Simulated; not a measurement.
# NbW: a trial structure relaxed, part 2 of 2

Where does NbW go from the start given, FeS type (P4/nmm, No. 129)?

DFT PBE, scalar-relativistic, plane waves, PAW.

## Step 4: Full relaxation

File input.yaml:

```yaml
crystal:
  lattice:
    - [2.7018018359, 0.0, 0.0]
    - [0.0, 2.7018018359, 0.0]
    - [0.0, 0.0, 4.7721495879]
  atoms:
    - { symbol: Nb, position: [0.0, 0.0, 0.0] }
    - { symbol: W, position: [0.5, 0.5, 0.5] }
basis:
  ecutwfc: 420
kpoints:
  mp_grid: { grid: [20, 20, 12] }
hamiltonian:
  xc: pbe
scf:
  occupations: { method: gaussian, width: 0.1 }
output:
  forces: true
  stress: true
  eigenvalues: true
relax:
  adjacent_minimum: "off"
  f_tol: 0.01
  max_steps: 80
  cell: { stress_tol: 0.05 }
```

Command:

```bash
$ dft run input.yaml --threads 1 --pin off --max-ram 2560MiB --backend cpu --events-out ev --progress --plain --runs-dir out
```

What it wrote:

```text
Warning: RAYON_NUM_THREADS=1 ignored (pool sized by the plan → 1); use --threads N
Engine: dft, aarch64-unknown-linux-gnu
Pseudopotentials: kind: paw
Pseudopotential: Nb, paw, valence charge 13, recommended cutoff 420 eV (normal), Nb.paw
Pseudopotential: W, paw, valence charge 14, recommended cutoff 420 eV (normal), W.paw
Functional definition: PBE
  parameter kappa = 0.804
  parameter beta = 0.06672455060314922
  exchange = pbe_x(kappa = kappa, mu = beta*pi^2/3)
  correlation = pbe_c(beta = beta)
Crystal: 2 atoms, lattice volume = 34.835 Å³
Basis set: ecut = 420 eV, 683 PW (Γ), exchange–correlation on 40×40×64 points (8 copies of the dense FFT grid, shifted against one another)
Bands: 18, of which v1, the nominal top of the filled ones, is band 14 counted from 1 (13 counted from 0)
Symmetry: 16 space group operations
Space group: P4/mmm (ITA 123), of the structure as read, at distance tolerance 3.3e-5 Å
k-points: 462 of 4800
Non-local potential: Nb, projectors of the file, l = 0: 3, l = 1: 2, l = 2: 2, l = 3: 1
Non-local potential: W, projectors of the file, l = 0: 3, l = 1: 2, l = 2: 2, l = 3: 1
PAW form: soft (Blöchl's): semilocal exchange-correlation on the pseudo side does not see the compensation charge
PAW one-centre angular grid: Nb, 590 points (default); XC on 64 Gauss nodes
PAW one-centre angular grid: W, 590 points (default); XC on 64 Gauss nodes
Initial density: superposition of atomic densities (neutral atoms: chi_scale 0, normalization atom), corrected by the library's trained network
Initial wavefunctions: pseudopotential atomic-orbital guess
Functional: x = pbe(κ = 0.804, μ = 0.2195149727645171), c = pbe(β = 0.06672455060314922)
SCF iter   1: F=—  HF=-14936.636079 eV  |F-HF|=—  |Δ(HF+E_count)|=         —  Δρ=6.93e-3  dr2=1.02e-2  ethr=1.77e-3  ⟨swp⟩=5.0  Hψ=36341  notcnv=0
preconditioner: auto → none  [metal: Δε(μ)=0.012 eV  Ē_g=4.928 eV  σ=0.100 eV  W_gap=0.07  n_scr=6 (ndim 8)  ℏωp=20.9 eV  f_vac=0.000  D(μ)=1.29/eV (n_scr^D=6)  sad-step TF]
SCF iter   2: F=—  HF=-14936.636153 eV  |F-HF|=—  |Δ(HF+E_count)|=   7.39e-5  Δρ=4.20e-3  dr2=4.86e-3  ethr=3.79e-5  ⟨swp⟩=1.6  Hψ=12719  notcnv=0
SCF iter   3: F=—  HF=-14936.635638 eV  |F-HF|=—  |Δ(HF+E_count)|=   5.15e-4  Δρ=3.71e-4  dr2=2.33e-5  ethr=1.80e-5  ⟨swp⟩=1.7  Hψ=8920  notcnv=0
SCF iter   4: F=—  HF=-14936.635647 eV  |F-HF|=—  |Δ(HF+E_count)|=   8.89e-6  Δρ=8.95e-5  dr2=3.70e-6  ethr=8.62e-8  ⟨swp⟩=2.0  Hψ=13422  notcnv=0
SCF iter   5: F=—  HF=-14936.635647 eV  |F-HF|=—  |Δ(HF+E_count)|=   6.96e-7  Δρ=1.96e-5  dr2=1.25e-7  ethr=1.37e-8  ⟨swp⟩=2.1  Hψ=11043  notcnv=0
SCF iter   6: F=-14936.635647 eV  HF=-14936.635647 eV  |F-HF|=1.61e-9  |Δ(HF+E_count)|=   8.34e-9  Δρ=2.79e-6  dr2=2.88e-9  ethr=3.70e-10  ⟨swp⟩=4.8  Hψ=27139  notcnv=0
SCF 1 converged in 6 iterations: F = -14936.635647 eV  dr2 = 2.88e-9
relax step   1: F+E_penalty+E_count = -14936.63564663 eV  Δ(F+E_penalty+E_count) = +0.000e0 eV  max|allowed force component| = 1.972e-30 eV/Å  Δτ_max = 0.0000 Å  P = -0.378 GPa  Ω = 34.835 Å³  (6 SCF iters, dr2 threshold 1.00e-7 eV, accepted)
Crystal: 2 atoms, lattice volume = 34.662 Å³
Basis set: ecut = 420 eV, 667 PW (Γ), exchange–correlation on 40×40×64 points (8 copies of the dense FFT grid, shifted against one another)
Initial density: handed on by an earlier stage of this run
Initial wavefunctions: those handed on with the density
iter 1 solved again at ethr=1.63e-6 eV; its pass at ethr=3.10e-3 eV (dr2=4.40e-4 eV) is discarded
SCF iter   1: F=—  HF=-14936.635571 eV  |F-HF|=—  |Δ(HF+E_count)|=         —  Δρ=6.78e-4  dr2=4.66e-4  ethr=1.63e-6  ⟨swp⟩=2.0  Hψ=46070  notcnv=0
preconditioner: auto → none  [metal: Δε(μ)=0.007 eV  Ē_g=4.962 eV  σ=0.100 eV  W_gap=0.04  n_scr=6 (ndim 8)  ℏωp=20.9 eV  f_vac=0.000  D(μ)=1.23/eV (n_scr^D=6)]
SCF iter   2: F=—  HF=-14936.635514 eV  |F-HF|=—  |Δ(HF+E_count)|=   5.70e-5  Δρ=2.17e-4  dr2=2.38e-5  ethr=1.63e-6  ⟨swp⟩=1.4  Hψ=8529  notcnv=0
SCF iter   3: F=—  HF=-14936.635524 eV  |F-HF|=—  |Δ(HF+E_count)|=   1.02e-5  Δρ=6.62e-5  dr2=1.79e-6  ethr=8.80e-8  ⟨swp⟩=1.5  Hψ=8594  notcnv=0
iter 4 did not close the SCF: its close was put off for the readings that it lacked (scf_convergence_deferred on its scf_iter line)
SCF iter   4: F=-14936.635524 eV  HF=-14936.635524 eV  |F-HF|=6.10e-8  |Δ(HF+E_count)|=   8.74e-8  Δρ=1.34e-5  dr2=8.46e-8  ethr=6.64e-9  ⟨swp⟩=2.0  Hψ=10826  notcnv=0
iter 5 did not close the SCF: its close was put off for the readings that it lacked (scf_convergence_deferred on its scf_iter line)
SCF iter   5: F=-14936.635524 eV  HF=-14936.635524 eV  |F-HF|=6.93e-9  |Δ(HF+E_count)|=   1.73e-8  Δρ=3.29e-6  dr2=8.68e-9  ethr=3.13e-10  ⟨swp⟩=2.1  Hψ=13858  notcnv=0
SCF iter   6: F=-14936.635524 eV  HF=-14936.635524 eV  |F-HF|=1.46e-11  |Δ(HF+E_count)|=  8.44e-10  Δρ=3.49e-7  dr2=2.76e-11  ethr=3.21e-11  ⟨swp⟩=2.0  Hψ=21150  notcnv=0
SCF 2 converged in 6 iterations: F = -14936.635524 eV  dr2 = 2.76e-11
relax step   2: F+E_penalty+E_count = -14936.63552406 eV  Δ(F+E_penalty+E_count) = +1.226e-4 eV  max|allowed force component| = 1.602e-30 eV/Å  Δτ_max = 0.0000 Å  P = +0.780 GPa  Ω = 34.662 Å³  energy of the carried Pulay correction = +5.167e-5 eV  (6 SCF iters, dr2 threshold 2.00e-7 eV, rejected (line search))
Crystal: 2 atoms, lattice volume = 34.794 Å³
iter 1 solved again at ethr=3.69e-7 eV; its pass at ethr=3.10e-3 eV (dr2=9.98e-5 eV) is discarded
SCF iter   1: F=—  HF=-14936.635805 eV  |F-HF|=—  |Δ(HF+E_count)|=         —  Δρ=3.22e-4  dr2=1.06e-4  ethr=3.69e-7  ⟨swp⟩=2.0  Hψ=45284  notcnv=0
preconditioner: auto → none  [metal: Δε(μ)=0.012 eV  Ē_g=4.943 eV  σ=0.100 eV  W_gap=0.07  n_scr=6 (ndim 8)  ℏωp=20.9 eV  f_vac=0.000  D(μ)=1.24/eV (n_scr^D=6)]
SCF iter   2: F=—  HF=-14936.635794 eV  |F-HF|=—  |Δ(HF+E_count)|=   1.12e-5  Δρ=1.04e-4  dr2=5.56e-6  ethr=3.69e-7  ⟨swp⟩=1.4  Hψ=8502  notcnv=0
SCF iter   3: F=—  HF=-14936.635804 eV  |F-HF|=—  |Δ(HF+E_count)|=   1.02e-5  Δρ=3.00e-5  dr2=2.69e-7  ethr=2.06e-8  ⟨swp⟩=1.4  Hψ=8504  notcnv=0
SCF iter   4: F=—  HF=-14936.635804 eV  |F-HF|=—  |Δ(HF+E_count)|=   3.97e-8  Δρ=5.19e-6  dr2=1.26e-8  ethr=9.95e-10  ⟨swp⟩=2.1  Hψ=10780  notcnv=0
SCF iter   5: F=—  HF=-14936.635804 eV  |F-HF|=—  |Δ(HF+E_count)|=   1.98e-9  Δρ=1.07e-6  dr2=8.22e-10  ethr=4.66e-11  ⟨swp⟩=2.2  Hψ=13024  notcnv=0
SCF iter   6: F=-14936.635804 eV  HF=-14936.635804 eV  |F-HF|=3.64e-12  |Δ(HF+E_count)|=  6.55e-11  Δρ=1.14e-7  dr2=2.98e-12  ethr=1.00e-12  ⟨swp⟩=5.0  Hψ=37089  notcnv=0
SCF 3 converged in 6 iterations: F = -14936.635804 eV  dr2 = 2.98e-12
relax step   3: F+E_penalty+E_count = -14936.63580450 eV  Δ(F+E_penalty+E_count) = -1.579e-4 eV  max|allowed force component| = 1.627e-30 eV/Å  Δτ_max = 0.0000 Å  P = -0.084 GPa  Ω = 34.794 Å³  energy of the carried Pulay correction = +1.189e-5 eV  (6 SCF iters, accepted)
Crystal: 2 atoms, lattice volume = 34.765 Å³
iter 1 solved again at ethr=7.24e-9 eV; its pass at ethr=3.10e-3 eV (dr2=1.95e-6 eV) is discarded
SCF iter   1: F=—  HF=-14936.635806 eV  |F-HF|=—  |Δ(HF+E_count)|=         —  Δρ=8.06e-5  dr2=2.10e-6  ethr=7.24e-9  ⟨swp⟩=3.2  Hψ=50633  notcnv=0
preconditioner: auto → none  [metal: Δε(μ)=0.009 eV  Ē_g=4.945 eV  σ=0.100 eV  W_gap=0.05  n_scr=6 (ndim 8)  ℏωp=20.9 eV  f_vac=0.000  D(μ)=1.25/eV (n_scr^D=6)]
SCF iter   2: F=—  HF=-14936.635816 eV  |F-HF|=—  |Δ(HF+E_count)|=   1.05e-5  Δρ=3.58e-5  dr2=2.51e-7  ethr=7.24e-9  ⟨swp⟩=1.1  Hψ=8392  notcnv=0
iter 3 did not close the SCF: its close was put off for the readings that it lacked (scf_convergence_deferred on its scf_iter line)
SCF iter   3: F=-14936.635816 eV  HF=-14936.635816 eV  |F-HF|=7.44e-10  |Δ(HF+E_count)|=  6.44e-10  Δρ=6.35e-6  dr2=7.46e-9  ethr=9.31e-10  ⟨swp⟩=1.1  Hψ=8376  notcnv=0
iter 4 did not close the SCF: its close was put off for the readings that it lacked (scf_convergence_deferred on its scf_iter line)
SCF iter   4: F=-14936.635816 eV  HF=-14936.635816 eV  |F-HF|=7.28e-11  |Δ(HF+E_count)|=   1.41e-9  Δρ=7.25e-7  dr2=1.63e-10  ethr=2.76e-11  ⟨swp⟩=2.4  Hψ=11334  notcnv=0
iter 5 did not close the SCF: its close was put off for the readings that it lacked (scf_convergence_deferred on its scf_iter line)
SCF iter   5: F=-14936.635816 eV  HF=-14936.635816 eV  |F-HF|=5.46e-12  |Δ(HF+E_count)|=  1.27e-11  Δρ=1.86e-7  dr2=3.25e-12  ethr=1.00e-12  ⟨swp⟩=2.6  Hψ=13788  notcnv=0
SCF iter   6: F=-14936.635816 eV  HF=-14936.635816 eV  |F-HF|=3.64e-12  |Δ(HF+E_count)|=  1.82e-12  Δρ=1.91e-8  dr2=1.57e-13  ethr=1.00e-12  ⟨swp⟩=1.0  Hψ=18575  notcnv=0
SCF 4 converged in 6 iterations: F = -14936.635816 eV  dr2 = 1.57e-13
relax step   4: F+E_penalty+E_count = -14936.63581637 eV  Δ(F+E_penalty+E_count) = -1.188e-5 eV  max|allowed force component| = 6.409e-30 eV/Å  Δτ_max = 0.0000 Å  P = +0.091 GPa  Ω = 34.765 Å³  energy of the carried Pulay correction = +2.074e-5 eV  (6 SCF iters, dr2 threshold 6.95e-8 eV, accepted)
Crystal: 2 atoms, lattice volume = 34.780 Å³
iter 1 solved again at ethr=5.36e-10 eV; its pass at ethr=3.10e-3 eV (dr2=1.45e-7 eV) is discarded
SCF iter   1: F=—  HF=-14936.635806 eV  |F-HF|=—  |Δ(HF+E_count)|=         —  Δρ=2.91e-5  dr2=1.55e-7  ethr=5.36e-10  ⟨swp⟩=3.0  Hψ=51534  notcnv=0
preconditioner: auto → none  [metal: Δε(μ)=0.007 eV  Ē_g=4.944 eV  σ=0.100 eV  W_gap=0.04  n_scr=6 (ndim 8)  ℏωp=20.9 eV  f_vac=0.000  D(μ)=1.25/eV (n_scr^D=6)]
iter 2 did not close the SCF: its close was put off for the readings that it lacked (scf_convergence_deferred on its scf_iter line)
SCF iter   2: F=-14936.635817 eV  HF=-14936.635817 eV  |F-HF|=2.23e-9  |Δ(HF+E_count)|=   1.10e-5  Δρ=1.34e-5  dr2=2.75e-8  ethr=5.36e-10  ⟨swp⟩=1.1  Hψ=8468  notcnv=0
iter 3 did not close the SCF: its close was put off for the readings that it lacked (scf_convergence_deferred on its scf_iter line)
SCF iter   3: F=-14936.635817 eV  HF=-14936.635817 eV  |F-HF|=1.82e-11  |Δ(HF+E_count)|=   3.72e-9  Δρ=1.56e-6  dr2=4.03e-10  ethr=1.02e-10  ⟨swp⟩=1.0  Hψ=8397  notcnv=0
iter 4 did not close the SCF: its close was put off for the readings that it lacked (scf_convergence_deferred on its scf_iter line)
SCF iter   4: F=-14936.635817 eV  HF=-14936.635817 eV  |F-HF|=9.09e-12  |Δ(HF+E_count)|=  1.76e-10  Δρ=2.19e-7  dr2=1.29e-11  ethr=1.49e-12  ⟨swp⟩=2.6  Hψ=13343  notcnv=0
iter 5 did not close the SCF: its close was put off for the readings that it lacked (scf_convergence_deferred on its scf_iter line)
SCF iter   5: F=-14936.635817 eV  HF=-14936.635817 eV  |F-HF|=1.82e-12  |Δ(HF+E_count)|=  3.64e-12  Δρ=6.39e-8  dr2=3.67e-13  ethr=1.00e-12  ⟨swp⟩=1.0  Hψ=8316  notcnv=0
SCF iter   6: F=-14936.635817 eV  HF=-14936.635817 eV  |F-HF|=7.28e-12  |Δ(HF+E_count)|=  7.28e-12  Δρ=6.97e-9  dr2=1.36e-14  ethr=1.00e-12  ⟨swp⟩=1.0  Hψ=18526  notcnv=0
SCF 5 converged in 6 iterations: F = -14936.635817 eV  dr2 = 1.36e-14
relax step   5: F+E_penalty+E_count = -14936.63581724 eV  Δ(F+E_penalty+E_count) = -8.715e-7 eV  max|allowed force component| = 6.360e-30 eV/Å  Δτ_max = 0.0000 Å  P = -0.000 GPa  Ω = 34.780 Å³  energy of the carried Pulay correction = +1.625e-5 eV  (6 SCF iters, dr2 threshold 4.32e-8 eV, accepted)
Initial wavefunctions: pseudopotential atomic-orbital guess (no wavefunctions were taken with the density)
iter 1 solved again at ethr=1.64e-8 eV; its pass at ethr=3.10e-3 eV (dr2=4.43e-6 eV) is discarded
SCF iter   1: F=—  HF=-14936.635789 eV  |F-HF|=—  |Δ(HF+E_count)|=         —  Δρ=5.25e-6  dr2=1.31e-9  ethr=1.64e-8  ⟨swp⟩=3.5  Hψ=61601  notcnv=0
preconditioner: auto → none  [metal: Δε(μ)=0.008 eV  Ē_g=4.944 eV  σ=0.100 eV  W_gap=0.04  n_scr=6 (ndim 8)  ℏωp=20.9 eV  f_vac=0.000  D(μ)=1.25/eV (n_scr^D=6)]
SCF iter   2: F=—  HF=-14936.635800 eV  |F-HF|=—  |Δ(HF+E_count)|=   1.12e-5  Δρ=2.51e-6  dr2=2.67e-10  ethr=4.85e-12  ⟨swp⟩=2.7  Hψ=16080  notcnv=0
iter 3 did not close the SCF: its close was put off for the readings that it lacked (scf_convergence_deferred on its scf_iter line)
SCF iter   3: F=-14936.635800 eV  HF=-14936.635800 eV  |F-HF|=7.28e-12  |Δ(HF+E_count)|=  2.73e-10  Δρ=3.14e-7  dr2=1.34e-11  ethr=1.00e-12  ⟨swp⟩=2.8  Hψ=14801  notcnv=0
iter 4 did not close the SCF: its close was put off for the readings that it lacked (scf_convergence_deferred on its scf_iter line)
SCF iter   4: F=-14936.635800 eV  HF=-14936.635800 eV  |F-HF|=3.64e-12  |Δ(HF+E_count)|=  9.09e-12  Δρ=8.09e-8  dr2=4.38e-13  ethr=1.00e-12  ⟨swp⟩=1.0  Hψ=8316  notcnv=0
iter 5 did not close the SCF: its close was put off for the readings that it lacked (scf_convergence_deferred on its scf_iter line)
SCF iter   5: F=-14936.635800 eV  HF=-14936.635800 eV  |F-HF|=1.82e-12  |Δ(HF+E_count)|=    0.00e0  Δρ=2.20e-8  dr2=4.49e-14  ethr=1.00e-12  ⟨swp⟩=1.0  Hψ=8316  notcnv=0
iter 6 did not close the SCF: its close was put off for the readings that it lacked (scf_convergence_deferred on its scf_iter line)
SCF iter   6: F=-14936.635800 eV  HF=-14936.635800 eV  |F-HF|=1.82e-12  |Δ(HF+E_count)|=    0.00e0  Δρ=1.86e-9  dr2=7.62e-16  ethr=1.00e-12  ⟨swp⟩=1.0  Hψ=8316  notcnv=0
SCF iter   7: F=-14936.635800 eV  HF=-14936.635800 eV  |F-HF|=1.27e-11  |Δ(HF+E_count)|=  9.09e-12  Δρ=4.01e-10  dr2=2.09e-17  ethr=1.00e-12  ⟨swp⟩=2.3  Hψ=24198  notcnv=0
SCF 6 converged in 7 iterations: F = -14936.635800 eV  dr2 = 2.09e-17
relax step   6: F+E_penalty+E_count = -14936.63580021 eV  Δ(F+E_penalty+E_count) = +1.704e-5 eV  max|allowed force component| = 7.987e-30 eV/Å  Δτ_max = 0.0000 Å  P = -0.000 GPa  Ω = 34.780 Å³  stress off target by 1.51e-4 GPa  SCF on the basis re-selected at this cell (its energy is not comparable with the rows above)  (7 SCF iters)
basis re-selected at this cell: Δ(F+E_penalty+E_count) = +1.704e-5 eV, ΔP = +0.000 GPa vs the last step (what re-selecting the basis moved, of the pressure what is left beyond the Pulay correction that the steps carried, after the strain that the cell walked since its last selection, with what the two solves' SCF thresholds leave and, on support functions, any second-order correction that the steps lacked; it is no measure of the basis error at this ecutwfc). This SCF's stress stands 1.51e-4 GPa from its target on what of the cell is left free (relax.cell.stress_tol is 5.00e-2 GPa) and its largest allowed force component is 7.99e-30 eV/Å (relax.f_tol is 1.00e-2 eV/Å): within both
SCF converged after 7 iterations
Free energy (F): -14936.635800 eV
Harris-Foulkes:  -14936.635800 eV  (|F-HF|=1.27e-11)
Internal energy: -14936.629575 eV  (E = F + TS)
E sigma→0 (E₀):  -14936.632687 eV
Entropy (-TS):   -0.006225 eV (-3.113 meV/atom)
Fermi energy:    19.399950 eV
--- Per-component energies (eV) ---
  E_band       = -170.434966
  E_kinetic    = 843.774389
  E_local      = -1353.516002  (includes V_loc(G=0)·N_el)
  E_nonlocal   = 120.808400
  E_hartree    = 451.085743
  E_xc         = -442.015441
  E_vxc        = -451.162501  (∫ρ·V_xc dr)
  E_paw        = -11635.855674  (= ΣΔE_a)
  E_vpaw       = -232.510687  (= ΣTr[D̂ρ^β])
  E_aug_tail   = -0.000052  (compensation charges beyond the density's cutoff)
  E_ewald      = -2920.910938
  E_smearing   = -0.006225  (= −TS)
  E_closure    = 0.000000  (closes the sum)
  Σ components = -14936.635800   (vs F -14936.635800, Δ=0.00e0)
--- Forces (eV/Å), atoms counted from 1 ---
  atom   1  Nb     0.00000000    -0.00000000     0.00000000
  atom   2  W      0.00000000     0.00000000     0.00000000
  max |Σ_I F_I| component: 1.56e-29 eV/Å
--- Stress (GPa, compression-positive) ---
       -0.000151       0.000000       0.000000
        0.000000      -0.000151       0.000000
        0.000000       0.000000      -0.000011
  P = ⅓ Tr σ = -0.0001 GPa (-0.001 kbar)
--- Band table (eV; the first three rows and the last of 462) ---
  k-point 0: bands = ["-54.3194", "-35.2028", "-18.6080", "-18.0544", "-18.0544", "-11.2561", "-10.4833", "-10.4833", "11.6329", "14.7501", "15.5446", "17.4879", "19.5540", "20.3399", "20.4906", "20.4906", "23.8806", "24.6820"]
  k-point 1: bands = ["-54.3194", "-35.2028", "-18.6067", "-18.0544", "-18.0544", "-11.2595", "-10.4835", "-10.4835", "11.6966", "14.7698", "15.5666", "17.4527", "19.4789", "20.1524", "20.5381", "20.5381", "23.8907", "24.5635"]
  k-point 2: bands = ["-54.3194", "-35.2030", "-18.6030", "-18.0543", "-18.0543", "-11.2689", "-10.4839", "-10.4839", "11.8813", "14.8213", "15.6309", "17.3528", "19.2654", "19.6763", "20.6792", "20.6792", "23.9198", "24.2394"]
  k-point 461: bands = ["-54.1778", "-34.8078", "-18.9340", "-18.9340", "-18.3626", "-11.7712", "-11.7712", "-10.9209", "15.0603", "15.5463", "17.6592", "17.6592", "18.1002", "18.1002", "20.1585", "21.2363", "26.4879", "26.9306"]
--- Relaxed structure (5 steps of the walk, 4 accepted, 1 SCFs on fresh bases) ---
  F+E_penalty+E_count = -14936.63580021 eV   max|allowed force component| = 7.987e-30 eV/Å   (the final SCF, on the basis selected at the relaxed cell)
  cell:  # Å, volume = 34.7801 Å³
    - [2.698440216223213, 3.1118381868935936e-37, 0.0]
    - [3.1118381868935936e-37, 2.698440216223213, 0.0]
    - [0.0, 0.0, 4.776454073147448]
  atoms:
    - { symbol: Nb, position: [-2.506048878481472e-36, 8.353496261604906e-37, 0.0] }
    - { symbol: W, position: [0.5, 0.5, 0.49999999999999994] }
```

Run time: 77 s. Hardware: 1 thread of Arm Neoverse V2, shared host; peak memory 0.53 GiB.

Step by step:

```csv
step,E - E(step 1) (eV/cell),largest force component (eV/Å),pressure (GPa),volume (Å³)
1,0.0000,0.0000,-0.38,34.84
2,0.0001,0.0000,0.78,34.66
3,-0.0002,0.0000,-0.08,34.79
4,-0.0002,0.0000,0.09,34.77
5,-0.0002,0.0000,0.00,34.78
6,-0.0002,0.0000,0.00,34.78
```

Step 1 is the start. Step 6 repeats the geometry before it on a plane-wave basis chosen anew for that cell, so its energy need not be comparable with the rows above. Step 2 was tried and not accepted.

|  | before | after | change |
| --- | --- | --- | --- |
| a (Å) | 2.702 | 2.698 | -0.1 % |
| b (Å) | 2.702 | 2.698 | -0.1 % |
| c (Å) | 4.772 | 4.776 | +0.1 % |
| volume (Å³/atom) | 17.42 | 17.39 | -0.2 % |
| shortest distance (Å) | 2.702 | 2.698 | -0.1 % |
| space group (0.01 Å) | P4/mmm | P4/mmm | same |

The run keeps the 16 symmetry operations of the start, so it could not have lowered the symmetry.

## Step 5: Changing settings: ecutwfc 40.4 Ry, scf.algorithm direct_min

File input.yaml:

```yaml
crystal:
  lattice:
    - [2.6984402162, 0.0, 0.0]
    - [0.0, 2.6984402162, 0.0]
    - [0.0, 0.0, 4.7764540731]
  atoms:
    - { symbol: Nb, position: [0.0, 0.0, 0.0] }
    - { symbol: W, position: [0.5, 0.5, 0.5] }
basis:
  ecutwfc: "40.4 Ry"
kpoints:
  mp_grid: { grid: [20, 20, 12] }
hamiltonian:
  xc: pbe
scf:
  occupations: { method: gaussian, width: 0.1 }
  algorithm: direct_min
output:
  forces: true
  eigenvalues: true
  stress: true
```

Command:

```bash
$ dft run input.yaml --threads 1 --pin off --max-ram 2560MiB --backend cpu --events-out ev --progress --plain --runs-dir out
```

What it wrote, cut to the lines that bear on the results:

```text
Warning: RAYON_NUM_THREADS=1 ignored (pool sized by the plan → 1); use --threads N
[...]
[... 4 set-up lines as earlier in the session ...]
[...]
Crystal: 2 atoms, lattice volume = 34.780 Å³
Basis set: ecut = 549.6700021689576 eV, 1035 PW (Γ), exchange–correlation on 48×48×80 points (8 copies of the dense FFT grid, shifted against one another)
Bands: 18, of which v1, the nominal top of the filled ones, is band 14 counted from 1 (13 counted from 0)
[... 2 set-up lines as earlier in the session ...]
k-points: 462 of 4800
[...]
SCF converged after 5 iterations
Stability not checked: this state was not tested for a lower state beside it, because a direct minimisation reached the state, and no test of it is asked (direct_minimisation; see scf.lower_state_search)
Free energy (F): -14936.637551 eV
[...]
E sigma→0 (E₀):  -14936.634437 eV
Entropy (-TS):   -0.006227 eV (-3.114 meV/atom)
Fermi energy:    19.399813 eV
[...]
--- Forces (eV/Å), atoms counted from 1 ---
  atom   1  Nb    -0.00000000    -0.00000000     0.00000000
  atom   2  W     -0.00000000    -0.00000000     0.00000000
[...]
--- Stress (GPa, compression-positive) ---
       -0.010845       0.000000       0.000000
        0.000000      -0.010845       0.000000
        0.000000       0.000000      -0.010591
  P = ⅓ Tr σ = -0.0108 GPa (-0.108 kbar)
--- Band table (eV; the first three rows and the last of 462) ---
  k-point 0: bands = ["-54.3209", "-35.2036", "-18.6086", "-18.0550", "-18.0550", "-11.2562", "-10.4835", "-10.4835", "11.6324", "14.7499", "15.5445", "17.4879", "19.5541", "20.3393", "20.4907", "20.4907", "23.8809", "24.6823"]
[...]
```

Run time: 51 s. Hardware: 1 thread of Arm Neoverse V2, shared host; peak memory 1.1 GiB.

| run | ending | energy change | pressure (GPa) | gap (eV) | force (eV/Å) | cycles | time |
| --- | --- | --- | --- | --- | --- | --- | --- |
| step 4 | converged | 0 | 0.0 | 0.00 | 0.00 | - | 77 s |
| variant | converged | -0.9 meV/atom | 0.0 | 0.00 | 0.00 | 5 | 51 s |

Changing the cutoff and solver moves the energy by -0.9 meV/atom. More plane waves (549.67 against 420 eV) lower the energy, so the reference carries about that much basis error.

## Step 6: Results

What follows sums up all 2 parts. Changes of volume or cell count from the first structure of part 1.

Formation energies count from the elements, computed with the same settings in runs not shown here.

```
                          quantity                                                                      value
                              cell  a = 2.698 Å, b = 2.698 Å, c = 4.776 Å, α = 90.00°, β = 90.00°, γ = 90.00°
                       space group                                                           P4/mmm (No. 123)
                            volume                                                              17.39 Å³/atom
                   gap on the mesh                                                               none (metal)
formation energy from the elements                                                             +0.238 eV/atom
```

The structure ended in another space group than at the start: P4/nmm to P4/mmm. The formation energy of +0.24 eV/atom is positive, so the elements lie lower than this structure; another structure of the compound can lie lower. The runs treat W without spin-orbit coupling.
